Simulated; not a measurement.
Molecular dynamics of Mg5Te2O12, charge -2

Input file:

```yaml
accuracy: low
crystal:
  lattice:
    - [4.294452, 2.479403, 3.441037]
    - [-4.294452, 2.479403, 3.441037]
    - [0.0, -4.958807, 3.441037]
  atoms:
    - { symbol: Mg, position: [0.26896829, 0.57911885, 0.04262728] }
    - { symbol: Mg, position: [0.55198962, 0.08906984, 0.22511392] }
    - { symbol: Mg, position: [0.92678814, 0.72197819, 0.44487814] }
    - { symbol: Mg, position: [0.75739331, 0.4298955, 0.9162551] }
    - { symbol: Mg, position: [0.10451688, 0.22136826, 0.57122652] }
    - { symbol: Te, position: [0.01065499, -0.00016319, 0.01275041] }
    - { symbol: Te, position: [0.48419788, 0.51552731, 0.48947059] }
    - { symbol: O, position: [0.41491136, 0.58478249, 0.78500887] }
    - { symbol: O, position: [0.79179389, 0.46220922, 0.56536374] }
    - { symbol: O, position: [0.58712646, 0.8067491, 0.41527687] }
    - { symbol: O, position: [0.54459261, 0.41952982, 0.17482757] }
    - { symbol: O, position: [0.19626008, 0.54332649, 0.37020319] }
    - { symbol: O, position: [0.42292741, 0.21784174, 0.53554362] }
    - { symbol: O, position: [0.95068435, 0.02652288, 0.33247264] }
    - { symbol: O, position: [0.30467601, 0.90184809, 0.13176131] }
    - { symbol: O, position: [0.93100958, 0.69078611, 0.04830941] }
    - { symbol: O, position: [0.70791933, 0.1061426, 0.92242508] }
    - { symbol: O, position: [0.05199931, 0.92809349, 0.70157373] }
    - { symbol: O, position: [0.10962312, 0.30001043, 0.92205599] }
total_charge: -2
basis:
  ecutwfc: 420.0
kpoints:
  mp_grid: { grid: [2, 2, 2] }
hamiltonian:
  xc: pbe
scf:
  occupations: { method: fermi_dirac, width: 0.05 }
  lower_state_search: "off"
md:
  timestep: 1.5
  n_steps: 100
  ensemble: nvt_nose_hoover
  temperature: 1170.0
  initial_velocities: zero
  seed: 999521
  nose_hoover: { tau: 100.0, chain_length: 1 }
```

Command:

```bash
$ dft run input.yaml --threads 1 --pin off --max-ram 3072MiB --backend cpu --events-out ev --progress --plain --runs-dir out
```

It goes on from the last frame of an earlier run, with new velocities.

Output, in part (step lines):

```
md step     0: t =     0.00 fs  T =     0.0 K  F+E_penalty+E_count = -30376.29218477 eV  E_kin = 0.000000 eV  conserved = -30376.29218477 eV  (12 SCF iters)
md step     1: t =     1.50 fs  T =    13.3 K  F+E_penalty+E_count = -30376.32322306 eV  E_kin = 0.030830 eV  conserved = -30376.29239865 eV  (6 SCF iters)
md step     2: t =     3.00 fs  T =    51.6 K  F+E_penalty+E_count = -30376.41296509 eV  E_kin = 0.120022 eV  conserved = -30376.29300377 eV  (7 SCF iters)
md step     3: t =     4.50 fs  T =   111.0 K  F+E_penalty+E_count = -30376.55185518 eV  E_kin = 0.258229 eV  conserved = -30376.29390158 eV  (8 SCF iters)
md step     4: t =     6.00 fs  T =   185.5 K  F+E_penalty+E_count = -30376.72568903 eV  E_kin = 0.431534 eV  conserved = -30376.29495700 eV  (8 SCF iters)
md step     5: t =     7.50 fs  T =   268.0 K  F+E_penalty+E_count = -30376.91772953 eV  E_kin = 0.623505 eV  conserved = -30376.29602772 eV  (3 SCF iters)
md step     6: t =     9.00 fs  T =   351.3 K  F+E_penalty+E_count = -30377.11094838 eV  E_kin = 0.817376 eV  conserved = -30376.29698997 eV  (3 SCF iters)
md step     7: t =    10.50 fs  T =   428.9 K  F+E_penalty+E_count = -30377.29002437 eV  E_kin = 0.998008 eV  conserved = -30376.29774914 eV  (4 SCF iters)
[... lines left out ...]
md step    99: t =   148.50 fs  T =   838.3 K  F+E_penalty+E_count = -30376.44931484 eV  E_kin = 1.950436 eV  conserved = -30376.29188445 eV  (4 SCF iters)
md step   100: t =   150.00 fs  T =   841.6 K  F+E_penalty+E_count = -30376.41111009 eV  E_kin = 1.958162 eV  conserved = -30376.29127583 eV  (8 SCF iters)
```

The steps, from the saved trajectory:

| time (fs) | T (K) | potential energy less start (eV) | conserved less start (meV/atom) |
| --- | --- | --- | --- |
| 0.0 | 0 | 0.000 | 0.00 |
| 4.5 | 111 | -0.260 | -0.09 |
| 9.0 | 351 | -0.819 | -0.25 |
| 13.5 | 548 | -1.269 | -0.33 |
| 18.0 | 615 | -1.410 | -0.28 |
| 22.5 | 597 | -1.347 | -0.20 |
| 27.0 | 578 | -1.283 | -0.19 |
| 31.5 | 564 | -1.230 | -0.24 |
| 36.0 | 514 | -1.090 | -0.21 |
| 40.5 | 449 | -0.913 | -0.14 |
| 45.0 | 441 | -0.869 | -0.11 |
| 49.5 | 517 | -1.018 | -0.18 |
| 54.0 | 608 | -1.195 | -0.27 |
| 58.5 | 617 | -1.174 | -0.26 |
| 63.0 | 544 | -0.957 | -0.16 |
| 67.5 | 483 | -0.774 | -0.10 |
| 72.0 | 501 | -0.776 | -0.14 |
| 76.5 | 559 | -0.864 | -0.21 |
| 81.0 | 580 | -0.856 | -0.21 |
| 85.5 | 556 | -0.742 | -0.13 |
| 90.0 | 560 | -0.692 | -0.09 |
| 94.5 | 624 | -0.778 | -0.17 |
| 99.0 | 668 | -0.807 | -0.24 |
| 103.5 | 619 | -0.615 | -0.15 |
| 108.0 | 551 | -0.381 | -0.03 |
| 112.5 | 567 | -0.350 | -0.08 |
| 117.0 | 626 | -0.408 | -0.15 |
| 121.5 | 643 | -0.361 | -0.12 |
| 126.0 | 623 | -0.222 | -0.05 |
| 130.5 | 624 | -0.133 | 0.00 |
| 135.0 | 690 | -0.189 | -0.03 |
| 139.5 | 785 | -0.298 | -0.09 |
| 144.0 | 837 | -0.291 | -0.08 |
| 148.5 | 838 | -0.157 | 0.02 |

The run went to its last step. The conserved energy stayed within 0.33 meV per atom of its start (net change 0.048 meV per atom), so the integration is sound. The mean temperature of the second half is 45 % below the set value. A run of 0.15 ps of so small a system gives no equilibrium averages. Limits of this set-up: low accuracy level, charged cell in a uniform background, uncorrected.

Mean squared displacements from the first frame to the last, about the centre of mass: Mg 0.06 Å², Te 0.06 Å², O 0.07 Å².

Last frame:

```xyz
19
Lattice="4.2945 2.4794 3.4410 -4.2945 2.4794 3.4410 0.0000 -4.9588 3.4410" Properties=species:S:1:pos:R:3
Mg -1.283 1.722 3.081
Mg 1.992 0.246 2.943
Mg 0.758 1.974 7.264
Mg 1.300 -1.559 7.378
Mg -0.676 -1.773 2.802
Te -0.089 0.060 -0.072
Te 0.088 -0.019 5.265
O -0.674 -1.280 6.338
O 1.566 0.123 6.436
O -0.809 1.296 6.200
O 0.663 1.510 4.118
O -1.321 -0.252 3.962
O 1.029 -1.005 3.958
O 3.676 0.915 4.320
O -2.835 2.602 4.464
O 0.930 3.691 5.958
O 2.520 -2.573 5.889
O -3.863 -1.077 5.685
O -0.936 -3.670 4.538
```

Run time: 11 min on 1 CPU thread of a shared host.
